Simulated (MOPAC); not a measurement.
# SnH2ClO (SMILES [OH][SnH][Cl]): PM6-DH+ (COSMO acetone)

Aim: the adiabatic electron affinity of SnH2ClO at PM6-DH+ (COSMO acetone), from 2 runs. 

The calculation is run with MOPAC 23.2.5.

3 further runs of the same task are left out: 2 that didn't finish, 1 set aside as unsound or not needed.

## (1) The molecule

SnH2ClO has 5 atoms, charge 0, and is taken as a doublet. As SMILES, `[OH][SnH][Cl]`. Geometry: relaxed at PBE0-D4/def2-TZVP. This is one conformer, not always the lowest. The run starts from this shape.

Bond lengths: O1–Sn2 1.964 Å, Sn2–Cl3 2.353 Å, O1–H4 0.962 Å, Sn2–H5 1.737 Å. Angles: O1–Sn2–Cl3 105.0°, O1–Sn2–H5 104.0°, Cl3–Sn2–H5 108.1°, Sn2–O1–H4 113.5°.

## (2) A geometry optimisation at PM6-DH+ (COSMO acetone)

Input file mol.sdf:

```

     RDKit          3D

  5  4  0  0  0  0  0  0  0  0999 V2000
   -1.2836    0.0697   -0.5373 O   0  0  0  0  0  0  0  0  0  0  0  0
    0.6787    0.1188   -0.4757 Sn  0  0  0  0  0  3  0  0  0  0  0  0
    1.2633   -1.2377    1.3556 Cl  0  0  0  0  0  0  0  0  0  0  0  0
   -1.6533   -0.7905   -0.3182 H   0  0  0  0  0  0  0  0  0  0  0  0
    1.0447    1.7662   -0.0658 H   0  0  0  0  0  0  0  0  0  0  0  0
  2  1  1  0
  3  2  1  0
  4  1  1  0
  5  2  1  0
M  RAD  1   2   2
M  END
$$$$
```

Input file job.mop:

```
EPS=20.5 UHF CYCLES=200 GNORM=1 LBFGS PM6-DH+ AUX(PRECISION=6) T=10M THREADS=1


O    0.000000  1    0.000000  1    0.000000  1     0   0   0
Sn   1.963881  1    0.000000  1    0.000000  1     1   0   0
Cl   2.352766  1  104.967622  1    0.000000  1     2   1   0
H    0.961575  1  113.539585  1  322.297106  1     1   2   3
H    1.736635  1  103.987082  1  246.535127  1     2   1   3
```

On the command line:

```bash
$ obabel mol.sdf -omopin -xk "EPS=20.5 UHF CYCLES=200 GNORM=1 LBFGS PM6-DH+ AUX(PRECISION=6) T=10M THREADS=1" -O job.mop
$ mopac job.mop
```

job.out:

```text
MOPAC v23.2.5
PM6-DH+ CALCULATION RESULTS
[...]
 *  GNORM      - EXIT WHEN GRADIENT NORM DROPS BELOW 1.000
[...]
           Empirical Formula: H2 O Sn Cl  =     5 atoms
      MOLECULAR POINT GROUP   :   C1
[...]
          *                 WARNING                   *
          *                                           *
[...]
          *              END OF WARNING               *
          *                                           *
[...]
 CYCLE:     1 TIME:   0.012 TIME LEFT: 10.00M  GRAD.:    29.237 HEAT: -51.30849
[...]
 CYCLE:     8 TIME:   0.004 TIME LEFT: 10.00M  GRAD.:     0.602 HEAT: -53.17395
[...]
     HERBERTS TEST WAS SATISFIED IN BFGS
     SCF FIELD WAS ACHIEVED
[...]
          FINAL HEAT OF FORMATION =        -53.17397 KCAL/MOL =    -222.47987 KJ/MOL
          VAN DER WAALS AREA      =        113.32 SQUARE ANGSTROMS
          DIELECTRIC ENERGY       =         -0.63173 EV
          COSMO AREA              =        113.32 SQUARE ANGSTROMS
          COSMO VOLUME            =        103.04 CUBIC ANGSTROMS
          GRADIENT NORM           =          0.60150          =       0.26900 PER ATOM
          IONIZATION POTENTIAL    =          7.981223 EV
          ALPHA SOMO LUMO (EV)    =         -7.981  0.265
          BETA  SOMO LUMO (EV)    =        -11.319 -1.694
          NO. OF ALPHA ELECTRONS  =         10
          NO. OF BETA  ELECTRONS  =          9
          MOLECULAR WEIGHT        =        172.1582         POINT GROUP:  C1
[...]
                             CARTESIAN COORDINATES
   1    O       -0.000000305    -0.000000309     0.000000025
   2   Sn        1.993705777    -0.000000309     0.000000025
   3   Cl        2.435684881     2.384379738     0.000000025
   4    H       -0.460075122     0.639856921     0.527980135
   5    H        2.517100173    -0.759290466    -1.426171594
           Empirical Formula: H2 O Sn Cl  =     5 atoms
      MOLECULAR POINT GROUP   :   C1
[...]
              NET ATOMIC CHARGES AND DIPOLE CONTRIBUTIONS
  ATOM NO.   TYPE          CHARGE      No. of ELECS.   s-Pop       p-Pop       d-Pop
    1          O          -0.839547        6.8395     1.78411     5.05543
    2         Sn           1.102280        2.8977     1.45646     1.44126
    3         Cl          -0.583090        7.5831     1.99679     5.58469     0.00161
    4          H           0.351061        0.6489     0.64894
    5          H          -0.030703        1.0307     1.03070
 DIPOLE           X         Y         Z       TOTAL
 POINT-CHG.     2.587    -5.487     1.101     6.165
 HYBRID        -0.888     0.897    -0.345     1.308
 SUM            1.699    -4.590     0.756     4.953
[...]
                    (S**2)  =    0.755194
[...]
 * JOB ENDED NORMALLY *
[...]
```

Run time: 0.1 s. Hardware: 1 thread of Intel Xeon Platinum 8259CL at 2.50GHz (Skylake/Cascade Lake), shared host.

Step by step:

```
step  energy from the first frame kept (eV)
   0                                 0.0000
   1                                -0.0004
   2                                -0.0695
   3                                -0.0722
   4                                -0.0748
   5                                -0.0798
   6                                -0.0797
   7                                -0.0809
```

After the run. Bond lengths: O1–Sn2 1.994 Å, Sn2–Cl3 2.425 Å, O1–H4 0.949 Å, Sn2–H5 1.698 Å. Angles: O1–Sn2–Cl3 100.5°, O1–Sn2–H5 107.9°, Cl3–Sn2–H5 112.5°, Sn2–O1–H4 119.0°.

## (3) The singlet anion, same level

mol.sdf is that of step 2.

Changes to job.mop since step 2:

```diff
@@ -1,2 +1,2 @@
-EPS=20.5 UHF CYCLES=200 GNORM=1 LBFGS PM6-DH+ AUX(PRECISION=6) T=10M THREADS=1
+PM6-DH+ LBFGS GNORM=1 CHARGE=-1 CYCLES=200 EPS=20.5 AUX(PRECISION=6) THREADS=1
```

On the command line:

```bash
$ obabel mol.sdf -omopin -xk "PM6-DH+ LBFGS GNORM=1 CHARGE=-1 CYCLES=200 EPS=20.5 AUX(PRECISION=6) THREADS=1" -O job.mop
$ mopac job.mop
```

job.out:

```text
MOPAC v23.2.5
PM6-DH+ CALCULATION RESULTS
[...]
 *  GNORM      - EXIT WHEN GRADIENT NORM DROPS BELOW 1.000
[...]
           Empirical Formula: H2 O Sn Cl  =     5 atoms
      MOLECULAR POINT GROUP   :   C1
[...]
          *                 WARNING                   *
          *                                           *
[...]
          *              END OF WARNING               *
          *                                           *
[...]
 CYCLE:     1 TIME:   0.008 TIME LEFT:  2.00D  GRAD.:    61.287 HEAT: -152.6793
[...]
 CYCLE:    12 TIME:   0.004 TIME LEFT:  2.00D  GRAD.:     0.762 HEAT: -164.5942
[...]
     HERBERTS TEST WAS SATISFIED IN BFGS
     SCF FIELD WAS ACHIEVED
[...]
          FINAL HEAT OF FORMATION =       -164.59423 KCAL/MOL =    -688.66224 KJ/MOL
          VAN DER WAALS AREA      =        115.24 SQUARE ANGSTROMS
          DIELECTRIC ENERGY       =         -2.58918 EV
          COSMO AREA              =        115.24 SQUARE ANGSTROMS
          COSMO VOLUME            =        105.87 CUBIC ANGSTROMS
          GRADIENT NORM           =          0.76198          =       0.34077 PER ATOM
          IONIZATION POTENTIAL    =          7.803474 EV
          HOMO LUMO ENERGIES (EV) =         -7.803  0.650
          NO. OF FILLED LEVELS    =         10
          MOLECULAR WEIGHT        =        172.1582         POINT GROUP:  C1
[...]
                             CARTESIAN COORDINATES
   1    O       -0.000000382    -0.000000144     0.000000156
   2   Sn        2.116695659    -0.000000144     0.000000156
   3   Cl        2.100915130     2.500265034     0.000000156
   4    H       -0.329160466     0.658695520     0.589309708
   5    H        2.196941800    -0.123111131    -1.705457095
           Empirical Formula: H2 O Sn Cl  =     5 atoms
      MOLECULAR POINT GROUP   :   C1
[...]
              NET ATOMIC CHARGES AND DIPOLE CONTRIBUTIONS
  ATOM NO.   TYPE          CHARGE      No. of ELECS.   s-Pop       p-Pop       d-Pop
    1          O          -0.881975        6.8820     1.81657     5.06541
    2         Sn           0.258717        3.7413     1.79695     1.94433
    3         Cl          -0.646852        7.6469     1.99659     5.64886     0.00141
    4          H           0.323415        0.6766     0.67658
    5          H          -0.053305        1.0533     1.05330
 DIPOLE           X         Y         Z       TOTAL
 POINT-CHG.     4.169    -4.225     1.321     6.081
 HYBRID        -1.764     1.470    -2.021     3.059
 SUM            2.405    -2.755    -0.701     3.724
[...]
 * JOB ENDED NORMALLY *
[...]
```

Wall time 0.1 s (1 thread of Intel Xeon Platinum 8259CL at 2.50GHz (Skylake/Cascade Lake), shared host).

Step by step:

| step | energy from the first frame kept (eV) |
| --- | --- |
| 0 | 0.0000 |
| 1 | -0.0017 |
| 2 | -0.4123 |
| 3 | -0.4626 |
| 4 | -0.4872 |
| 5 | -0.5037 |
| 6 | -0.5080 |
| 7 | -0.5102 |
| 8 | -0.5105 |
| 9 | -0.5148 |
| 10 | -0.5134 |
| 11 | -0.5167 |

After the run. Bond lengths: O1–Sn2 2.117 Å, Sn2–Cl3 2.500 Å, O1–H4 0.943 Å, Sn2–H5 1.712 Å. Angles: O1–Sn2–Cl3 89.6°, O1–Sn2–H5 92.7°, Cl3–Sn2–H5 94.1°, Sn2–O1–H4 110.4°.

## (4) Results

Level: PM6-DH+ (COSMO acetone).

| quantity | value |
| --- | --- |
| doublet SnH2ClO: dipole moment | 4.95 D |
| doublet SnH2ClO: HOMO energy (over α and β) | -7.98 eV |
| doublet SnH2ClO: LUMO energy (over α and β) | -1.69 eV |
| doublet SnH2ClO: heat of formation | -53.2 kcal/mol |
| doublet SnH2ClO: ⟨S²⟩ | 0.755 |
| singlet anion: HOMO energy | -7.80 eV |
| singlet anion: LUMO energy | 0.65 eV |
| singlet anion: HOMO–LUMO gap | 8.45 eV |
| singlet anion: heat of formation | -164.6 kcal/mol |
| adiabatic electron affinity (to the singlet anion, no zero-point term) | 4.832 eV |

The adiabatic electron affinity (to the singlet anion, no zero-point term) is 4.83 eV (466 kJ/mol). The optimisation (doublet SnH2ClO) took 7 steps and changed the energy by -0.081 eV. The optimisation (singlet anion) took 11 steps and changed the energy by -0.517 eV.
